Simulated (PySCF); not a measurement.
**H₈NPSi₂: core binding energies at several levels of theory**

How much do the core binding energies of H₈NPSi₂ (`N[SiH2]P[SiH3]`) depend on the level of theory, and what does each level cost?

The runs use PySCF 2.14.0, with density-fitted response routines of our own; the level of theory stands in each step. All values are computed, except where a source is named. Atoms count from 0, in the outputs and in this text.

## 1. Starting geometry

12 atoms, charge 0, multiplicity 1; geometry from: GFN2-xTB. The atoms were then displaced at random by about 0.01 Å, so the start is not that level's minimum.

Bonds of the start (Å): N0–Si1 1.73, Si1–P2 2.27, P2–Si3 2.19, N0–H4 1.02, N0–H5 1.02, Si1–H6 1.47, Si1–H7 1.45, P2–H8 1.36, Si3–H9 1.49, Si3–H10 1.46, Si3–H11 1.48.

## 2. Relaxing the molecule at PBE0-D3(BJ)/def2-SVP

What the job is given:

```
{"job": {"xc": "PBE0", "basis": "def2-SVP", "d3": "d3bj", "grid": 1, "shake": 0.01, "kind": "geom"}, "charge": 0, "multiplicity": 1}
N      2.216310     0.442920     0.713730
Si     1.193120    -0.749670    -0.004710
P     -0.503720     0.114020    -1.236380
Si    -2.023570     0.478250     0.299080
H      1.795260     1.045300     1.418530
H      2.748570     1.043970     0.089980
H      2.063250    -1.492570    -0.923710
H      0.740090    -1.553860     1.114380
H     -0.978420    -1.097410    -1.623670
H     -3.316580     0.693480    -0.400760
H     -1.672140     1.674550     1.049710
H     -2.222490    -0.627230     1.259510
```

The run is started by

```bash
> OMP_NUM_THREADS=1 python probes_run.py task.json out
```

One launch serves the whole session: the jobs run in the order shown.

What it wrote:

```text
step   0  E = -979.15738095  max force = 0.030355
step   1  E = -979.16350997  max force = 0.007430
step   2  E = -979.16392548  max force = 0.001269
step   3  E = -979.16398448  max force = 0.000672
step   4  E = -979.16401846  max force = 0.001097
step   5  E = -979.16405459  max force = 0.000959
step   6  E = -979.16408704  max force = 0.000633
step   7  E = -979.16413229  max force = 0.000446
step   8  E = -979.16417202  max force = 0.000591
step   9  E = -979.16417981  max force = 0.000356
optimisation converged
```

Run time: 46 s. Hardware: 1 thread of Arm Neoverse V1, shared host; peak memory 0.45 GiB.

Relaxation path:

| step | energy from step 0 (eV) | largest force component (eV/Å) |
| --- | --- | --- |
| 0 | 0.0000 | 1.5609 |
| 1 | -0.1668 | 0.3821 |
| 2 | -0.1781 | 0.0653 |
| 3 | -0.1797 | 0.0346 |
| 4 | -0.1806 | 0.0564 |
| 5 | -0.1816 | 0.0493 |
| 6 | -0.1825 | 0.0326 |
| 7 | -0.1837 | 0.0229 |
| 8 | -0.1848 | 0.0304 |
| 9 | -0.1850 | 0.0183 |

Distances of close pairs at the start and the end, largest changes first:

| bond | before (Å) | after (Å) | change (Å) |
| --- | --- | --- | --- |
| P2–H8 | 1.358 | 1.431 | +0.074 |
| P2–Si3 | 2.191 | 2.256 | +0.065 |
| Si1–H7 | 1.451 | 1.495 | +0.044 |
| Si3–H10 | 1.455 | 1.497 | +0.042 |
| Si1–H6 | 1.468 | 1.494 | +0.026 |
| Si3–H11 | 1.478 | 1.497 | +0.019 |
| Si1–P2 | 2.268 | 2.280 | +0.013 |
| Si3–H9 | 1.486 | 1.494 | +0.008 |

The final coordinates are the input of the step that follows.

| at the end point | value |
| --- | --- |
| point group (found at 0.08 Å tolerance) | C1 |
| rotational constants (GHz, main isotopes) | 4.800, 1.853, 1.541 |
| dipole moment (D) | 1.05 |

## 3. X-ray photoelectron lines: SCAN, X2C

What the job is given:

```
{"job": {"kind": "xps"}, "charge": 0, "multiplicity": 1}
N      1.988358     0.631896     0.766392
Si     1.213948    -0.701975    -0.008749
P     -0.463637    -0.057173    -1.412273
Si    -1.934403     0.427161     0.228751
H      1.555771     1.055389     1.579369
H      2.480314     1.325877     0.214820
H      2.203851    -1.425508    -0.861913
H      0.706061    -1.602841     1.070974
H     -0.961290    -1.376395    -1.657821
H     -3.243068     0.855788    -0.349970
H     -1.359602     1.571776     1.003671
H     -2.172603    -0.705652     1.177713
```

Method: delta-SCF UKS SCAN, pcX-2 on the ionised atom, pcseg-1 elsewhere, spin-free X2C.

What it wrote:

```text
ground state, core basis on atom 0 (N), 139 functions
  cycle   1  E = -981.70693713  |g| = 4.97e-01
  cycle   2  E = -981.61039194  |g| = 8.21e-01
  cycle   3  E = -981.76266222  |g| = 8.14e-02
  cycle   4  E = -981.76415319  |g| = 3.44e-02
  cycle   5  E = -981.76457962  |g| = 9.11e-03
  cycle   6  E = -981.76460958  |g| = 2.44e-03
  cycle   7  E = -981.76461152  |g| = 7.07e-04
  cycle   8  E = -981.76461316  |g| = 6.70e-05
  E(ground) = -981.85019991 Eh
hole in N 1s of atom 0
  cycle   1  E = -966.18583447  |g| = 1.86e+00
  cycle   2  E = -964.19127457  |g| = 2.36e+00
  cycle   3  E = -966.61866218  |g| = 6.48e-01
  cycle   4  E = -966.81565877  |g| = 3.00e-01
  cycle   5  E = -966.88045252  |g| = 1.14e-01
  cycle   6  E = -966.88906811  |g| = 2.10e-02
  cycle   7  E = -966.88939826  |g| = 7.61e-03
  cycle   8  E = -966.88944241  |g| = 1.49e-03
  cycle   9  E = -966.88944317  |g| = 7.20e-04
  cycle  10  E = -966.88944519  |g| = 3.21e-04
  E(ion) = -966.97398289 Eh   <S^2> = 0.7642   hole on atom = 1.000   binding energy = 404.802 eV
ground state, core basis on atom 1 (Si), 150 functions
  cycle   1  E = -981.84746108  |g| = 2.88e-01
  cycle   2  E = -981.84745609  |g| = 4.51e-02
  cycle   3  E = -981.84726636  |g| = 4.47e-02
  cycle   4  E = -981.84768437  |g| = 1.20e-02
  cycle   5  E = -981.84772076  |g| = 1.62e-03
  cycle   6  E = -981.84771914  |g| = 1.83e-04
  E(ground) = -981.89359242 Eh
hole in Si 1s of atom 1
  cycle   1  E = -912.90501346  |g| = 4.35e+00
  cycle   2  E = -912.66312979  |g| = 2.27e+00
  cycle   3  E = -913.27871934  |g| = 9.62e-01
  cycle   4  E = -913.88072079  |g| = 3.52e-01
  cycle   5  E = -913.96596710  |g| = 8.93e-02
  cycle   6  E = -913.97014990  |g| = 4.22e-02
  cycle   7  E = -913.97122403  |g| = 1.18e-02
  cycle   8  E = -913.97130522  |g| = 3.90e-03
  cycle   9  E = -913.97131483  |g| = 2.13e-03
  cycle  10  E = -913.97131810  |g| = 3.35e-04
  E(ion) = -914.02530467 Eh   <S^2> = 0.7524   hole on atom = 1.000   binding energy = 1846.790 eV
hole in Si 2p of atom 1
  cycle   1  E = -977.56674987  |g| = 1.24e+00
  cycle   2  E = -977.18121948  |g| = 1.27e+00
  cycle   3  E = -977.79564148  |g| = 3.66e-01
  cycle   4  E = -977.88902905  |g| = 1.15e-01
  cycle   5  E = -977.89743989  |g| = 4.18e-02
  cycle   6  E = -977.89857829  |g| = 9.89e-03
  cycle   7  E = -977.89863922  |g| = 3.23e-03
  cycle   8  E = -977.89864181  |g| = 1.30e-03
  cycle   9  E = -977.89864400  |g| = 4.42e-04
  E(ion) = -977.95595721 Eh   <S^2> = 0.7518   hole on atom = 1.002   binding energy = 107.149 eV
  2p3/2 = 106.933 eV   2p1/2 = 107.557 eV
ground state, core basis on atom 2 (P), 150 functions
  cycle   1  E = -981.86172116  |g| = 3.40e-01
  cycle   2  E = -981.86139632  |g| = 4.92e-02
  cycle   3  E = -981.86061006  |g| = 7.04e-02
  cycle   4  E = -981.86227332  |g| = 4.19e-03
  cycle   5  E = -981.86227438  |g| = 2.17e-03
  cycle   6  E = -981.86227656  |g| = 3.59e-04
  E(ground) = -981.92002454 Eh
hole in P 1s of atom 2
  cycle   1  E = -901.71575775  |g| = 4.72e+00
  cycle   2  E = -901.03596872  |g| = 2.42e+00
  cycle   3  E = -899.71306350  |g| = 1.96e+00
  cycle   4  E = -902.86134117  |g| = 2.09e-01
  cycle   5  E = -902.87445402  |g| = 1.38e-01
  cycle   6  E = -902.88319114  |g| = 4.40e-02
  cycle   7  E = -902.88425574  |g| = 1.58e-02
  cycle   8  E = -902.88439207  |g| = 6.07e-03
  cycle   9  E = -902.88441592  |g| = 1.67e-03
  cycle  10  E = -902.88441628  |g| = 1.08e-03
  cycle  11  E = -902.88441789  |g| = 3.56e-04
  E(ion) = -902.94213085 Eh   <S^2> = 0.7519   hole on atom = 1.000   binding energy = 2149.098 eV
hole in P 2p of atom 2
  cycle   1  E = -976.45204430  |g| = 1.39e+00
  cycle   2  E = -976.10099352  |g| = 1.36e+00
  cycle   3  E = -976.74368078  |g| = 4.36e-01
  cycle   4  E = -976.84485272  |g| = 1.79e-01
  cycle   5  E = -976.85645275  |g| = 7.27e-02
  cycle   6  E = -976.85955496  |g| = 1.38e-02
  cycle   7  E = -976.85965088  |g| = 6.63e-03
  cycle   8  E = -976.85967943  |g| = 8.82e-04
  cycle   9  E = -976.85967969  |g| = 3.91e-04
  E(ion) = -976.92715677 Eh   <S^2> = 0.7536   hole on atom = 1.002   binding energy = 135.863 eV
  2p3/2 = 135.619 eV   2p1/2 = 136.509 eV
ground state, core basis on atom 3 (Si), 150 functions
  cycle   1  E = -981.84123307  |g| = 2.89e-01
  cycle   2  E = -981.84087247  |g| = 5.57e-02
  cycle   3  E = -981.84021972  |g| = 6.44e-02
  cycle   4  E = -981.84178234  |g| = 1.01e-02
  cycle   5  E = -981.84180448  |g| = 2.87e-03
  cycle   6  E = -981.84180702  |g| = 2.69e-04
  E(ground) = -981.88781548 Eh
hole in Si 1s of atom 3
  cycle   1  E = -912.90907523  |g| = 4.35e+00
  cycle   2  E = -911.57982105  |g| = 2.56e+00
  cycle   3  E = -910.30887803  |g| = 1.83e+00
  cycle   4  E = -913.87035095  |g| = 3.84e-01
  cycle   5  E = -913.95209511  |g| = 2.04e-01
  cycle   6  E = -913.97561781  |g| = 6.00e-02
  cycle   7  E = -913.97778005  |g| = 2.81e-02
  cycle   8  E = -913.97832579  |g| = 7.32e-03
  cycle   9  E = -913.97835930  |g| = 1.68e-03
  cycle  10  E = -913.97835934  |g| = 5.56e-04
  cycle  11  E = -913.97836020  |g| = 2.43e-04
  E(ion) = -914.03228687 Eh   <S^2> = 0.7526   hole on atom = 1.000   binding energy = 1846.443 eV
hole in Si 2p of atom 3
  cycle   1  E = -977.56763581  |g| = 1.23e+00
  cycle   2  E = -976.87479651  |g| = 1.42e+00
  cycle   3  E = -977.74577960  |g| = 4.70e-01
  cycle   4  E = -977.89119744  |g| = 1.46e-01
  cycle   5  E = -977.89853005  |g| = 7.06e-02
  cycle   6  E = -977.90146526  |g| = 2.13e-02
  cycle   7  E = -977.90172943  |g| = 5.72e-03
  cycle   8  E = -977.90175275  |g| = 2.44e-03
  cycle   9  E = -977.90175710  |g| = 5.86e-04
  cycle  10  E = -977.90175717  |g| = 2.31e-04
  E(ion) = -977.95927803 Eh   <S^2> = 0.7533   hole on atom = 1.002   binding energy = 106.901 eV
  2p3/2 = 106.683 eV   2p1/2 = 107.306 eV
```

Run time: 39 s. Hardware: 1 thread of Arm Neoverse V1, shared host; peak memory 0.56 GiB.

The holes in one table. −ε is the ground-state orbital energy:

| hole | stands for | environment | ΔSCF (eV; 2p as the shell's mean) | −ε (eV) | ⟨S²⟩ |
| --- | --- | --- | --- | --- | --- |
| N1s on N0 | N0 | nitrogen bonded to Si, 2 H | 404.80 | 385.8 | 0.764 |
| Si1s on Si1 | Si1 | silicon bonded to N, P, 2 H | 1846.79 | 1793.8 | 0.752 |
| Si2p on Si1 | Si1 | silicon bonded to N, P, 2 H | 107.14 | 96.6 | 0.752 |
| P1s on P2 | P2 | phosphorus bonded to 2 Si, H | 2149.10 | 2092.4 | 0.752 |
| P2p on P2 | P2 | phosphorus bonded to 2 Si, H | 135.92 | 125.4 | 0.754 |
| Si1s on Si3 | Si3 | silicon bonded to P, 3 H | 1846.44 | 1793.5 | 0.753 |
| Si2p on Si3 | Si3 | silicon bonded to P, 3 H | 106.89 | 96.4 | 0.753 |

With the spin-orbit splitting: Si1 2p3/2 106.93, 2p1/2 107.56 eV; P2 2p3/2 135.62, 2p1/2 136.51 eV; Si3 2p3/2 106.68, 2p1/2 107.31 eV. The table gives each 2p level as the mean over the whole 2p shell (two parts 2p3/2, one part 2p1/2), which differs a little from the single hole in the log.

## 4. X-ray photoelectron lines: B3LYP, X2C

Same as in step 3 but for these lines:

```diff
@@ -1,2 +1,2 @@
-{"job": {"kind": "xps"}, "charge": 0, "multiplicity": 1}
+{"job": {"kind": "xps", "xc": "B3LYP"}, "charge": 0, "multiplicity": 1}
 N      1.988358     0.631896     0.766392
```

Method: delta-SCF UKS B3LYP, pcX-2 on the ionised atom, pcseg-1 elsewhere, spin-free X2C.

What it wrote:

```text
ground state, core basis on atom 0 (N), 139 functions
  cycle   1  E = -981.80390840  |g| = 4.63e-01
  cycle   2  E = -981.74430000  |g| = 7.00e-01
  cycle   3  E = -981.85085572  |g| = 5.50e-02
  cycle   4  E = -981.85155006  |g| = 2.33e-02
  cycle   5  E = -981.85175183  |g| = 4.11e-03
  cycle   6  E = -981.85176097  |g| = 5.23e-04
  cycle   7  E = -981.85176010  |g| = 1.73e-04
  E(ground) = -981.85129667 Eh
hole in N 1s of atom 0
  cycle   1  E = -966.28417715  |g| = 1.87e+00
  cycle   2  E = -965.72652403  |g| = 2.01e+00
  cycle   3  E = -966.93780138  |g| = 3.10e-01
  cycle   4  E = -966.97030812  |g| = 1.08e-01
  cycle   5  E = -966.97855542  |g| = 3.03e-02
  cycle   6  E = -966.97919750  |g| = 3.98e-03
  cycle   7  E = -966.97921176  |g| = 1.59e-03
  cycle   8  E = -966.97921227  |g| = 4.48e-04
  E(ion) = -966.97874596 Eh   <S^2> = 0.7582   hole on atom = 1.000   binding energy = 404.703 eV
ground state, core basis on atom 1 (Si), 150 functions
  cycle   1  E = -981.90807321  |g| = 1.66e-01
  cycle   2  E = -981.90816239  |g| = 3.96e-02
  cycle   3  E = -981.90823054  |g| = 2.31e-02
  cycle   4  E = -981.90833228  |g| = 4.09e-03
  cycle   5  E = -981.90834003  |g| = 2.95e-04
  E(ground) = -981.90797336 Eh
hole in Si 1s of atom 1
  cycle   1  E = -913.00431734  |g| = 4.39e+00
  cycle   2  E = -913.10675228  |g| = 2.12e+00
  cycle   3  E = -913.69679101  |g| = 7.76e-01
  cycle   4  E = -914.03377608  |g| = 2.91e-01
  cycle   5  E = -914.08825339  |g| = 6.54e-02
  cycle   6  E = -914.08994635  |g| = 3.13e-02
  cycle   7  E = -914.09038220  |g| = 7.92e-03
  cycle   8  E = -914.09042327  |g| = 1.60e-03
  cycle   9  E = -914.09042480  |g| = 3.56e-04
  E(ion) = -914.09003218 Eh   <S^2> = 0.7519   hole on atom = 1.000   binding energy = 1845.420 eV
hole in Si 2p of atom 1
  cycle   1  E = -977.63515311  |g| = 1.23e+00
  cycle   2  E = -977.47832622  |g| = 1.13e+00
  cycle   3  E = -977.92594759  |g| = 2.59e-01
  cycle   4  E = -977.96943632  |g| = 8.18e-02
  cycle   5  E = -977.97292914  |g| = 3.43e-02
  cycle   6  E = -977.97349113  |g| = 6.94e-03
  cycle   7  E = -977.97351856  |g| = 1.66e-03
  cycle   8  E = -977.97352314  |g| = 5.80e-04
  cycle   9  E = -977.97352163  |g| = 1.40e-04
  E(ion) = -977.97314720 Eh   <S^2> = 0.7530   hole on atom = 1.002   binding energy = 107.072 eV
  2p3/2 = 106.855 eV   2p1/2 = 107.473 eV
ground state, core basis on atom 2 (P), 150 functions
  cycle   1  E = -981.93106065  |g| = 1.91e-01
  cycle   2  E = -981.93113784  |g| = 3.40e-02
  cycle   3  E = -981.93114323  |g| = 2.56e-02
  cycle   4  E = -981.93127930  |g| = 7.67e-03
  cycle   5  E = -981.93129470  |g| = 1.33e-03
  cycle   6  E = -981.93129464  |g| = 1.23e-04
  E(ground) = -981.93092190 Eh
hole in P 1s of atom 2
  cycle   1  E = -901.85742904  |g| = 4.76e+00
  cycle   2  E = -902.02458444  |g| = 2.18e+00
  cycle   3  E = -902.55632230  |g| = 8.87e-01
  cycle   4  E = -902.94856632  |g| = 3.55e-01
  cycle   5  E = -903.00924981  |g| = 1.48e-01
  cycle   6  E = -903.01895866  |g| = 2.11e-02
  cycle   7  E = -903.01920611  |g| = 6.68e-03
  cycle   8  E = -903.01923201  |g| = 4.80e-04
  cycle   9  E = -903.01923183  |g| = 2.93e-04
  E(ion) = -903.01885412 Eh   <S^2> = 0.7518   hole on atom = 1.000   binding energy = 2147.307 eV
hole in P 2p of atom 2
  cycle   1  E = -976.54810612  |g| = 1.37e+00
  cycle   2  E = -976.40870589  |g| = 1.21e+00
  cycle   3  E = -976.90162118  |g| = 2.77e-01
  cycle   4  E = -976.93741924  |g| = 1.43e-01
  cycle   5  E = -976.94556977  |g| = 4.56e-02
  cycle   6  E = -976.94672925  |g| = 4.02e-03
  cycle   7  E = -976.94673972  |g| = 1.07e-03
  cycle   8  E = -976.94673985  |g| = 1.90e-04
  E(ion) = -976.94635203 Eh   <S^2> = 0.7526   hole on atom = 1.002   binding energy = 135.637 eV
  2p3/2 = 135.393 eV   2p1/2 = 136.277 eV
ground state, core basis on atom 3 (Si), 150 functions
  cycle   1  E = -981.90235954  |g| = 1.63e-01
  cycle   2  E = -981.90244988  |g| = 3.27e-02
  cycle   3  E = -981.90248972  |g| = 1.79e-02
  cycle   4  E = -981.90254421  |g| = 3.22e-03
  cycle   5  E = -981.90254843  |g| = 2.31e-04
  E(ground) = -981.90230002 Eh
hole in Si 1s of atom 3
  cycle   1  E = -913.00799971  |g| = 4.39e+00
  cycle   2  E = -913.04463997  |g| = 2.13e+00
  cycle   3  E = -913.67174167  |g| = 7.82e-01
  cycle   4  E = -914.03527926  |g| = 2.96e-01
  cycle   5  E = -914.09597402  |g| = 6.20e-02
  cycle   6  E = -914.09765796  |g| = 2.95e-02
  cycle   7  E = -914.09806912  |g| = 8.54e-03
  cycle   8  E = -914.09810950  |g| = 1.99e-03
  cycle   9  E = -914.09811295  |g| = 3.59e-04
  E(ion) = -914.09783776 Eh   <S^2> = 0.7520   hole on atom = 1.000   binding energy = 1845.053 eV
hole in Si 2p of atom 3
  cycle   1  E = -977.63639947  |g| = 1.23e+00
  cycle   2  E = -977.48238235  |g| = 1.11e+00
  cycle   3  E = -977.92908755  |g| = 2.45e-01
  cycle   4  E = -977.97182226  |g| = 8.00e-02
  cycle   5  E = -977.97599852  |g| = 2.41e-02
  cycle   6  E = -977.97632668  |g| = 6.49e-03
  cycle   7  E = -977.97634653  |g| = 1.88e-03
  cycle   8  E = -977.97634810  |g| = 7.22e-04
  cycle   9  E = -977.97634914  |g| = 1.56e-04
  E(ion) = -977.97613004 Eh   <S^2> = 0.7532   hole on atom = 1.002   binding energy = 106.837 eV
  2p3/2 = 106.614 eV   2p1/2 = 107.233 eV
```

Run time: 49 s. Hardware: 1 thread of Arm Neoverse V1, shared host; peak memory 0.63 GiB.

The holes in one table. −ε is the ground-state orbital energy:

| hole | stands for | environment | ΔSCF (eV; 2p as the shell's mean) | −ε (eV) | ⟨S²⟩ |
| --- | --- | --- | --- | --- | --- |
| N1s on N0 | N0 | nitrogen bonded to Si, 2 H | 404.70 | 389.5 | 0.758 |
| Si1s on Si1 | Si1 | silicon bonded to N, P, 2 H | 1845.42 | 1803.3 | 0.752 |
| Si2p on Si1 | Si1 | silicon bonded to N, P, 2 H | 107.06 | 99.2 | 0.753 |
| P1s on P2 | P2 | phosphorus bonded to 2 Si, H | 2147.31 | 2101.8 | 0.752 |
| P2p on P2 | P2 | phosphorus bonded to 2 Si, H | 135.69 | 127.6 | 0.753 |
| Si1s on Si3 | Si3 | silicon bonded to P, 3 H | 1845.05 | 1803.1 | 0.752 |
| Si2p on Si3 | Si3 | silicon bonded to P, 3 H | 106.82 | 99.0 | 0.753 |

With the spin-orbit splitting: Si1 2p3/2 106.85, 2p1/2 107.47 eV; P2 2p3/2 135.39, 2p1/2 136.28 eV; Si3 2p3/2 106.61, 2p1/2 107.23 eV. The table gives each 2p level as the mean over the whole 2p shell (two parts 2p3/2, one part 2p1/2), which differs a little from the single hole in the log.

[end of part 1 of 4]
